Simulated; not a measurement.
# ZnC2: optical response

Aim: for ZnC2, find the equilibrium cell, relax to small forces and stress and compute the optical spectrum.

Method: DFT LDA, scalar-relativistic, plane waves, PAW.

### 1 The starting structure

It takes space group I4/mmm (No. 139, tetragonal). Conventional cell: a = 3.359 Å, b = 3.359 Å, c = 5.561 Å, α = 90.00°, β = 90.00°, γ = 90.00°. Zn (site symmetry 4/mmm) has 10 C at 2.24 to 2.44 Å as nearest neighbours. C (site symmetry 4mm) is surrounded by 1 C at 1.09 Å.

Structure file:

```cif
data_structure
_symmetry_space_group_name_H-M 'I4/mmm'
_symmetry_Int_Tables_number 139
_cell_length_a 3.3591
_cell_length_b 3.3591
_cell_length_c 5.5607
_cell_angle_alpha 90.000
_cell_angle_beta 90.000
_cell_angle_gamma 90.000
_cell_volume 62.74
loop_
_atom_site_label
_atom_site_type_symbol
_atom_site_symmetry_multiplicity
_atom_site_Wyckoff_symbol
_atom_site_fract_x
_atom_site_fract_y
_atom_site_fract_z
_atom_site_occupancy
Zn1 Zn 2 a 0.00000 0.00000 0.00000 1
C1 C 4 e 0.50000 0.50000 0.09789 1
```

The cell was made up by rule, so the compound may not exist in this form.

### 2 Probe: one point at the start

Input file input.yaml:

```yaml
crystal:
  lattice:
    - [-1.6795373205, 1.6795373205, 2.7803697618]
    - [1.6795373205, -1.6795373205, 2.7803697618]
    - [1.6795373205, 1.6795373205, -2.7803697618]
  atoms:
    - { symbol: Zn, position: [0.0, 0.0, 0.0] }
    - { symbol: C, position: [0.59789272, 0.59789272, 0.0] }
    - { symbol: C, position: [0.40210728, 0.40210728, 0.0] }
basis:
  ecutwfc: 420
kpoints:
  mp_grid: { grid: [8, 8, 8] }
hamiltonian:
  xc: lda
scf:
  occupations: { method: gaussian, width: 0.1 }
output:
  forces: true
  stress: true
  eigenvalues: true
```

What it wrote (excerpt; [...] marks lines left out):

```text
[...]
SCF converged after 6 iterations
Free energy (F): -3726.784393 eV
[...]
E sigma→0 (E₀):  -3726.784393 eV
Entropy (-TS):   -0.000000 eV (-0.000 meV/atom)
Fermi energy:    8.630074 eV
[...]
--- Forces (eV/Å), atoms counted from 1 ---
  atom   1  Zn     0.00000000    -0.00000000     0.00000000
  atom   2  C     -0.00000000    -0.00000000    22.30023037
  atom   3  C      0.00000000     0.00000000   -22.30023037
[...]
--- Stress (GPa, compression-positive) ---
        6.625657      -0.000000       0.000000
       -0.000000       6.625657       0.000000
        0.000000      -0.000000      90.225765
  P = ⅓ Tr σ = 34.4924 GPa (344.924 kbar)
--- Band table (eV; the first three rows and the last of 59) ---
  k-point 0: bands = ["-7.9778", "0.8468", "1.4331", "1.6002", "1.6055", "1.6055", "2.9375", "5.0629", "5.0629", "6.2748", "13.3794", "13.3794", "14.6106", "16.7294"]
[...]
```

It took 2.2 s on 1 thread of an Arm CPU, shared host; peak memory 0.29 GiB.

From the probe: pressure 34.5 GPa, largest force 22.30 eV/Å, gap on this mesh 0.66 eV. 

### 3 A loose first relaxation

input.yaml: that of step 2 with these lines changed.

```diff
@@ -21 +21,6 @@
   eigenvalues: true
+relax:
+  adjacent_minimum: "off"
+  f_tol: 0.05
+  max_steps: 80
+  cell: { stress_tol: 0.5 }
```

What it wrote:

```text
Warning: RAYON_NUM_THREADS=1 ignored (pool sized by the plan → 1); use --threads N
Engine: dft, aarch64-unknown-linux-gnu
Pseudopotentials: kind: paw
Pseudopotential: Zn, paw, valence charge 12, recommended cutoff 420 eV (normal), Zn.paw
Pseudopotential: C, paw, valence charge 4, recommended cutoff 420 eV (normal), C.paw
Functional definition: SPW92
  exchange = slater_x
  correlation = pw_c
Crystal: 3 atoms, lattice volume = 31.372 Å³
Basis set: ecut = 420 eV, 605 PW (Γ)
Bands: 14, of which v1, the nominal top of the filled ones, is band 10 counted from 1 (9 counted from 0)
Symmetry: 16 space group operations
Space group: I4/mmm (ITA 139), of the structure as read, at distance tolerance 3.2e-5 Å
k-points: 59 of 512
Non-local potential: Zn, projectors of the file, l = 0: 2, l = 1: 2, l = 2: 3, l = 3: 1
Non-local potential: C, projectors of the file, l = 0: 2, l = 1: 2, l = 2: 1
PAW form: soft (Blöchl's): semilocal exchange-correlation on the pseudo side does not see the compensation charge
PAW frozen core: Zn, regenerated for the run's functional, and the local potential with it (the file was generated under x = pbe(κ = 0.804, μ = 0.2195149727645171), c = pbe(β = 0.06672455060314922))
PAW frozen core: C, regenerated for the run's functional, and the local potential with it (the file was generated under x = pbe(κ = 0.804, μ = 0.2195149727645171), c = pbe(β = 0.06672455060314922))
PAW one-centre angular grid: Zn, 590 points (default); XC on 64 Gauss nodes
PAW one-centre angular grid: C, 110 points (default); XC on 64 Gauss nodes
Initial density: superposition of atomic densities (neutral atoms: chi_scale 0, normalization atom), corrected by the library's trained network
Initial wavefunctions: pseudopotential atomic-orbital guess
Functional: x = slater, c = lda
SCF iter   1: F=—  HF=-3726.789088 eV  |F-HF|=—  |Δ(HF+E_count)|=         —  Δρ=7.91e-3  dr2=1.17e-2  ethr=1.77e-3  ⟨swp⟩=5.3  Hψ=4274  notcnv=0
preconditioner: auto → none  [insulator: Δε(μ)=0.662 eV  Ē_g=12.343 eV  σ=0.100 eV  W_gap=1.00  n_scr=10 (ndim 8)  ℏωp=29.6 eV  f_vac=0.000  D(μ)=0.00/eV (n_scr^D=0)  ε∞_Penn≈6.8]
SCF iter   2: F=—  HF=-3726.785399 eV  |F-HF|=—  |Δ(HF+E_count)|=   3.69e-3  Δρ=2.62e-3  dr2=1.12e-3  ethr=5.83e-5  ⟨swp⟩=2.0  Hψ=1896  notcnv=0
SCF iter   3: F=—  HF=-3726.784600 eV  |F-HF|=—  |Δ(HF+E_count)|=   7.99e-4  Δρ=1.71e-3  dr2=4.23e-4  ethr=5.62e-6  ⟨swp⟩=2.0  Hψ=1349  notcnv=0
SCF iter   4: F=—  HF=-3726.784434 eV  |F-HF|=—  |Δ(HF+E_count)|=   1.66e-4  Δρ=6.16e-4  dr2=8.97e-5  ethr=2.11e-6  ⟨swp⟩=2.3  Hψ=1300  notcnv=0
SCF iter   5: F=—  HF=-3726.784394 eV  |F-HF|=—  |Δ(HF+E_count)|=   3.95e-5  Δρ=1.30e-4  dr2=2.92e-6  ethr=4.49e-7  ⟨swp⟩=2.4  Hψ=1234  notcnv=0
SCF iter   6: F=-3726.784393 eV  HF=-3726.784393 eV  |F-HF|=2.70e-8  |Δ(HF+E_count)|=   1.48e-6  Δρ=2.02e-5  dr2=4.58e-8  ethr=5.00e-10  ⟨swp⟩=3.9  Hψ=3782  notcnv=0
SCF 1 converged in 6 iterations: F = -3726.784393 eV  dr2 = 4.58e-8
relax step   1: F+E_penalty+E_count = -3726.78439284 eV  Δ(F+E_penalty+E_count) = +0.000e0 eV  max|allowed force component| = 2.230e1 eV/Å  Δτ_max = 0.0000 Å  P = +34.492 GPa  Ω = 31.372 Å³  (6 SCF iters, dr2 threshold 1.00e-7 eV, accepted)
Crystal: 3 atoms, lattice volume = 31.331 Å³
Basis set: ecut = 420 eV, 577 PW (Γ)
Initial density: handed on by an earlier stage of this run
Initial wavefunctions: those handed on with the density
SCF iter   1: F=—  HF=-3728.905020 eV  |F-HF|=—  |Δ(HF+E_count)|=         —  Δρ=5.75e-2  dr2=9.03e-1  ethr=3.10e-3  ⟨swp⟩=5.8  Hψ=4984  notcnv=0
preconditioner: auto → none  [insulator: Δε(μ)=1.172 eV  Ē_g=11.975 eV  σ=0.100 eV  W_gap=1.00  n_scr=10 (ndim 8)  ℏωp=29.7 eV  f_vac=0.000  D(μ)=0.00/eV (n_scr^D=0)  ε∞_Penn≈7.1]
SCF iter   2: F=—  HF=-3728.599796 eV  |F-HF|=—  |Δ(HF+E_count)|=   3.05e-1  Δρ=1.78e-2  dr2=5.81e-2  ethr=3.10e-3  ⟨swp⟩=2.4  Hψ=1823  notcnv=0
SCF iter   3: F=—  HF=-3728.587355 eV  |F-HF|=—  |Δ(HF+E_count)|=   1.24e-2  Δρ=2.96e-3  dr2=8.19e-4  ethr=2.90e-4  ⟨swp⟩=2.0  Hψ=1633  notcnv=0
SCF iter   4: F=—  HF=-3728.587488 eV  |F-HF|=—  |Δ(HF+E_count)|=   1.33e-4  Δρ=1.36e-3  dr2=2.21e-4  ethr=4.09e-6  ⟨swp⟩=2.0  Hψ=1359  notcnv=0
SCF iter   5: F=—  HF=-3728.587504 eV  |F-HF|=—  |Δ(HF+E_count)|=   1.61e-5  Δρ=6.00e-4  dr2=4.33e-5  ethr=1.10e-6  ⟨swp⟩=2.1  Hψ=1158  notcnv=0
SCF iter   6: F=—  HF=-3728.587508 eV  |F-HF|=—  |Δ(HF+E_count)|=   4.44e-6  Δρ=1.30e-4  dr2=1.93e-6  ethr=2.16e-7  ⟨swp⟩=2.3  Hψ=1434  notcnv=0
SCF iter   7: F=-3728.587508 eV  HF=-3728.587508 eV  |F-HF|=6.64e-9  |Δ(HF+E_count)|=   2.56e-7  Δρ=1.36e-5  dr2=1.99e-8  ethr=1.50e-9  ⟨swp⟩=6.6  Hψ=4524  notcnv=0
SCF 2 converged in 7 iterations: F = -3728.587508 eV  dr2 = 1.99e-8
relax step   2: F+E_penalty+E_count = -3728.58750838 eV  Δ(F+E_penalty+E_count) = -1.803e0 eV  max|allowed force component| = 1.727e0 eV/Å  Δτ_max = 0.0921 Å  P = +2.774 GPa  Ω = 31.331 Å³  energy of the carried Pulay correction = +1.236e-4 eV  (7 SCF iters, dr2 threshold 3.00e-7 eV, accepted)
Crystal: 3 atoms, lattice volume = 33.338 Å³
Basis set: ecut = 420 eV, 625 PW (Γ)
iter 1 solved again at ethr=3.03e-4 eV; its pass at ethr=3.10e-3 eV (dr2=6.05e-2 eV) is discarded
SCF iter   1: F=—  HF=-3728.889360 eV  |F-HF|=—  |Δ(HF+E_count)|=         —  Δρ=1.47e-2  dr2=5.98e-2  ethr=3.03e-4  ⟨swp⟩=1.1  Hψ=7121  notcnv=0
preconditioner: auto → none  [insulator: Δε(μ)=1.864 eV  Ē_g=11.727 eV  σ=0.100 eV  W_gap=1.00  n_scr=14 (ndim 8)  ℏωp=28.8 eV  f_vac=0.000  D(μ)=0.00/eV (n_scr^D=0)  ε∞_Penn≈7.0]
SCF iter   2: F=—  HF=-3728.871019 eV  |F-HF|=—  |Δ(HF+E_count)|=   1.83e-2  Δρ=4.60e-3  dr2=4.26e-3  ethr=2.99e-4  ⟨swp⟩=2.7  Hψ=1518  notcnv=0
SCF iter   3: F=—  HF=-3728.870099 eV  |F-HF|=—  |Δ(HF+E_count)|=   9.20e-4  Δρ=1.42e-3  dr2=2.58e-4  ethr=2.13e-5  ⟨swp⟩=2.2  Hψ=1304  notcnv=0
SCF iter   4: F=—  HF=-3728.870050 eV  |F-HF|=—  |Δ(HF+E_count)|=   4.82e-5  Δρ=4.57e-4  dr2=2.00e-5  ethr=1.29e-6  ⟨swp⟩=2.7  Hψ=1593  notcnv=0
SCF iter   5: F=—  HF=-3728.870047 eV  |F-HF|=—  |Δ(HF+E_count)|=   3.38e-6  Δρ=1.03e-4  dr2=1.05e-6  ethr=1.00e-7  ⟨swp⟩=2.5  Hψ=1415  notcnv=0
SCF iter   6: F=-3728.870047 eV  HF=-3728.870047 eV  |F-HF|=7.15e-10  |Δ(HF+E_count)|=   9.45e-8  Δρ=1.09e-5  dr2=1.07e-8  ethr=1.50e-9  ⟨swp⟩=7.1  Hψ=4632  notcnv=0
SCF 3 converged in 6 iterations: F = -3728.870047 eV  dr2 = 1.07e-8
relax step   3: F+E_penalty+E_count = -3728.87004689 eV  Δ(F+E_penalty+E_count) = -2.825e-1 eV  max|allowed force component| = 2.810e-1 eV/Å  Δτ_max = 0.0266 Å  P = -1.859 GPa  Ω = 33.338 Å³  energy of the carried Pulay correction = -5.806e-3 eV  (6 SCF iters, dr2 threshold 3.00e-7 eV, accepted)
[... from here on, the SCF cycles and remarks between the steps are left out ...]
relax step   4: F+E_penalty+E_count = -3728.97474230 eV  Δ(F+E_penalty+E_count) = -1.047e-1 eV  max|allowed force component| = 6.230e-1 eV/Å  Δτ_max = 0.0312 Å  P = +7.171 GPa  Ω = 33.319 Å³  energy of the carried Pulay correction = -5.750e-3 eV  (6 SCF iters, dr2 threshold 3.00e-7 eV, accepted)
relax step   5: F+E_penalty+E_count = -3729.01803528 eV  Δ(F+E_penalty+E_count) = -4.329e-2 eV  max|allowed force component| = 9.247e-2 eV/Å  Δτ_max = 0.0087 Å  P = -1.023 GPa  Ω = 35.965 Å³  energy of the carried Pulay correction = -1.304e-2 eV  (6 SCF iters, dr2 threshold 3.00e-7 eV, accepted)
relax step   6: F+E_penalty+E_count = -3729.01905186 eV  Δ(F+E_penalty+E_count) = -1.017e-3 eV  max|allowed force component| = 7.822e-2 eV/Å  Δτ_max = 0.0014 Å  P = -0.115 GPa  Ω = 35.865 Å³  energy of the carried Pulay correction = -1.277e-2 eV  (6 SCF iters, dr2 threshold 3.00e-7 eV, accepted)
relax step   7: F+E_penalty+E_count = -3729.01923399 eV  Δ(F+E_penalty+E_count) = -1.821e-4 eV  max|allowed force component| = 5.945e-3 eV/Å  Δτ_max = 0.0006 Å  P = -0.007 GPa  Ω = 35.818 Å³  energy of the carried Pulay correction = -1.265e-2 eV  (6 SCF iters, dr2 threshold 3.00e-7 eV, accepted)
relax step   8: F+E_penalty+E_count = -3729.08098937 eV  Δ(F+E_penalty+E_count) = -6.176e-2 eV  max|allowed force component| = 2.518e-2 eV/Å  Δτ_max = 0.0000 Å  P = +1.710 GPa  Ω = 35.818 Å³  stress off target by 2.66e0 GPa  SCF on the basis re-selected at this cell (its energy is not comparable with the rows above)  (6 SCF iters)
relax step   9: F+E_penalty+E_count = -3729.09344720 eV  Δ(F+E_penalty+E_count) = -1.246e-2 eV  max|allowed force component| = 6.819e-3 eV/Å  Δτ_max = 0.0016 Å  P = +0.694 GPa  Ω = 37.239 Å³  energy of the carried Pulay correction = -4.618e-3 eV  (6 SCF iters, dr2 threshold 3.00e-7 eV, accepted)
relax step  10: F+E_penalty+E_count = -3729.09262894 eV  Δ(F+E_penalty+E_count) = +8.183e-4 eV  max|allowed force component| = 2.183e-2 eV/Å  Δτ_max = 0.0009 Å  P = -0.047 GPa  Ω = 38.161 Å³  energy of the carried Pulay correction = -8.234e-3 eV  (6 SCF iters, dr2 threshold 3.00e-7 eV, accepted)
iter 1 solved again at ethr=1.37e-7 eV; its pass at ethr=3.10e-3 eV (dr2=2.73e-5 eV) is discarded
SCF iter   1: F=—  HF=-3729.101352 eV  |F-HF|=—  |Δ(HF+E_count)|=         —  Δρ=6.90e-4  dr2=1.32e-5  ethr=1.37e-7  ⟨swp⟩=3.3  Hψ=6577  notcnv=0
preconditioner: auto → none  [insulator: Δε(μ)=3.354 eV  Ē_g=11.669 eV  σ=0.100 eV  W_gap=1.00  n_scr=12 (ndim 8)  ℏωp=26.9 eV  f_vac=0.000  D(μ)=0.00/eV (n_scr^D=0)  ε∞_Penn≈6.3]
SCF iter   2: F=—  HF=-3729.101432 eV  |F-HF|=—  |Δ(HF+E_count)|=   8.00e-5  Δρ=3.41e-4  dr2=2.58e-6  ethr=6.60e-8  ⟨swp⟩=1.8  Hψ=1306  notcnv=0
SCF iter   3: F=—  HF=-3729.101458 eV  |F-HF|=—  |Δ(HF+E_count)|=   2.63e-5  Δρ=3.84e-5  dr2=8.09e-8  ethr=1.29e-8  ⟨swp⟩=2.0  Hψ=1411  notcnv=0
SCF iter   4: F=—  HF=-3729.101458 eV  |F-HF|=—  |Δ(HF+E_count)|=   2.66e-7  Δρ=1.25e-5  dr2=2.10e-8  ethr=4.05e-10  ⟨swp⟩=2.0  Hψ=1344  notcnv=0
iter 5 did not close the SCF: its close was put off for the readings that it lacked (scf_convergence_deferred on its scf_iter line)
SCF iter   5: F=-3729.101458 eV  HF=-3729.101458 eV  |F-HF|=7.50e-10  |Δ(HF+E_count)|=  8.02e-10  Δρ=3.27e-6  dr2=1.15e-9  ethr=1.05e-10  ⟨swp⟩=2.0  Hψ=1221  notcnv=0
SCF iter   6: F=-3729.101458 eV  HF=-3729.101458 eV  |F-HF|=1.50e-11  |Δ(HF+E_count)|=  6.51e-10  Δρ=4.53e-7  dr2=2.12e-11  ethr=5.74e-12  ⟨swp⟩=3.0  Hψ=3208  notcnv=0
SCF 11 converged in 6 iterations: F = -3729.101458 eV  dr2 = 2.12e-11
relax step  11: F+E_penalty+E_count = -3729.10145845 eV  Δ(F+E_penalty+E_count) = -8.830e-3 eV  max|allowed force component| = 2.659e-2 eV/Å  Δτ_max = 0.0000 Å  P = -0.053 GPa  Ω = 38.161 Å³  stress off target by 3.43e-1 GPa  SCF on the basis re-selected at this cell (its energy is not comparable with the rows above)  (6 SCF iters)
basis re-selected at this cell: Δ(F+E_penalty+E_count) = -8.830e-3 eV, ΔP = -0.006 GPa vs the last step (what re-selecting the basis moved, of the pressure what is left beyond the Pulay correction that the steps carried, after the strain that the cell walked since its last selection, with what the two solves' SCF thresholds leave and, on support functions, any second-order correction that the steps lacked; it is no measure of the basis error at this ecutwfc). This SCF's stress stands 3.43e-1 GPa from its target on what of the cell is left free (relax.cell.stress_tol is 5.00e-1 GPa) and its largest allowed force component is 2.66e-2 eV/Å (relax.f_tol is 5.00e-2 eV/Å): within both
SCF converged after 6 iterations
Free energy (F): -3729.101458 eV
Harris-Foulkes:  -3729.101458 eV  (|F-HF|=1.50e-11)
Internal energy: -3729.101458 eV  (E = F + TS)
E sigma→0 (E₀):  -3729.101458 eV
Fermi energy:    6.505791 eV
--- Per-component energies (eV) ---
  E_band       = -10.657737
  E_kinetic    = 304.897051
  E_local      = -2068.184444  (includes V_loc(G=0)·N_el)
  E_nonlocal   = 673.373609
  E_hartree    = 828.135752
  E_xc         = -228.405217
  E_vxc        = -168.715224  (∫ρ·V_xc dr)
  E_paw        = -1936.897671  (= ΣΔE_a)
  E_vpaw       = -408.299639  (= ΣTr[D̂ρ^β])
  E_aug_tail   = -0.000375  (compensation charges beyond the density's cutoff)
  E_ewald      = -1303.702970
  E_core_change = 1.682806  (= ΣΔE_core)
  E_smearing   = -0.000000  (= −TS)
  E_closure    = -0.000000  (closes the sum)
  Σ components = -3729.101458   (vs F -3729.101458, Δ=0.00e0)
--- Forces (eV/Å), atoms counted from 1 ---
  atom   1  Zn     0.00000000     0.00000000    -0.00000000
  atom   2  C      0.00000000     0.00000000    -0.02658848
  atom   3  C      0.00000000    -0.00000000     0.02658848
  max |Σ_I F_I| component: 3.33e-16 eV/Å
--- Stress (GPa, compression-positive) ---
        0.091870      -0.000000       0.000000
       -0.000000       0.091870      -0.000000
        0.000000      -0.000000      -0.342931
  P = ⅓ Tr σ = -0.0531 GPa (-0.531 kbar)
--- Band table (eV; the first three rows and the last of 59) ---
  k-point 0: bands = ["-8.6630", "-2.1001", "-0.9781", "-0.9781", "-0.7921", "-0.7695", "0.8749", "1.4976", "4.1597", "4.1597", "9.6514", "9.6514", "13.0142", "14.2332"]
  k-point 1: bands = ["-8.5492", "-2.0839", "-0.9937", "-0.9629", "-0.8244", "-0.7628", "0.6424", "1.2908", "4.1167", "4.3097", "9.3647", "10.0944", "12.5020", "13.5322"]
  k-point 2: bands = ["-8.2666", "-2.0406", "-1.0318", "-0.9073", "-0.8766", "-0.7420", "0.3512", "0.8199", "3.9355", "3.9887", "8.7984", "11.1988", "11.7274", "13.0266"]
  k-point 58: bands = ["-7.5926", "-1.8308", "-1.4836", "-0.8756", "-0.7427", "-0.7427", "-0.7115", "1.9715", "1.9715", "2.7229", "10.0458", "11.9178", "12.6521", "12.6521"]
--- Relaxed structure (9 steps of the walk, 9 accepted, 2 SCFs on fresh bases) ---
  F+E_penalty+E_count = -3729.10145845 eV   max|allowed force component| = 2.659e-2 eV/Å   (the final SCF, on the basis selected at the relaxed cell)
  cell:  # Å, volume = 38.1607 Å³
    - [-1.9546226357035206, 1.9546226357035206, 2.4970689245753324]
    - [1.9546226357035206, -1.9546226357035206, 2.4970689245753324]
    - [1.9546226357035206, 1.9546226357035206, -2.4970689245753324]
  atoms:
    - { symbol: Zn, position: [4.28943806726611e-19, 4.2894380672662876e-19, 2.0760693653203812e-32] }
    - { symbol: C, position: [0.6238651470306399, 0.6238651470306399, -1.2136466009503487e-32] }
    - { symbol: C, position: [0.37613485296936006, 0.37613485296936006, -1.1240963501000097e-32] }
```

Run time: 22 s. Hardware: 1 thread of an Arm CPU, shared host; peak memory 0.32 GiB.

Step by step:

```csv
step,energy from step 1 (eV/cell),largest force component (eV/Å),pressure (GPa),volume (Å³)
1,0.0000,22.3002,34.49,31.37
2,-1.8031,1.7266,2.77,31.33
3,-2.0857,0.2810,-1.86,33.34
4,-2.1903,0.6230,7.17,33.32
5,-2.2336,0.0925,-1.02,35.97
6,-2.2347,0.0782,-0.11,35.87
7,-2.2348,0.0059,-0.01,35.82
8,-2.2966,0.0252,1.71,35.82
9,-2.3091,0.0068,0.69,37.24
10,-2.3082,0.0218,-0.05,38.16
11,-2.3171,0.0266,-0.05,38.16
```

Step 1 is the start. Steps 8, 11 each repeat the geometry before them on a plane-wave basis chosen anew, so the energy can jump there without any move. The walk judges its steps with a correction for the finite basis (Pulay term) that this column leaves out, so accepted steps can climb here and lower ones be refused.

Lengths and angles in the start's conventional setting:

|  | before | after | change |
| --- | --- | --- | --- |
| a (Å) | 3.359 | 3.909 | +16.4 % |
| b (Å) | 3.359 | 3.909 | +16.4 % |
| c (Å) | 5.561 | 4.994 | -10.2 % |
| volume (Å³/atom) | 10.46 | 12.72 | +21.6 % |
| shortest distance (Å) | 1.089 | 1.237 | +13.6 % |
| space group (0.01 Å) | I4/mmm | I4/mmm | same |

The run keeps the 16 symmetry operations of the start, so it could not have lowered the symmetry.

(Part 1 of 3 ends here.)
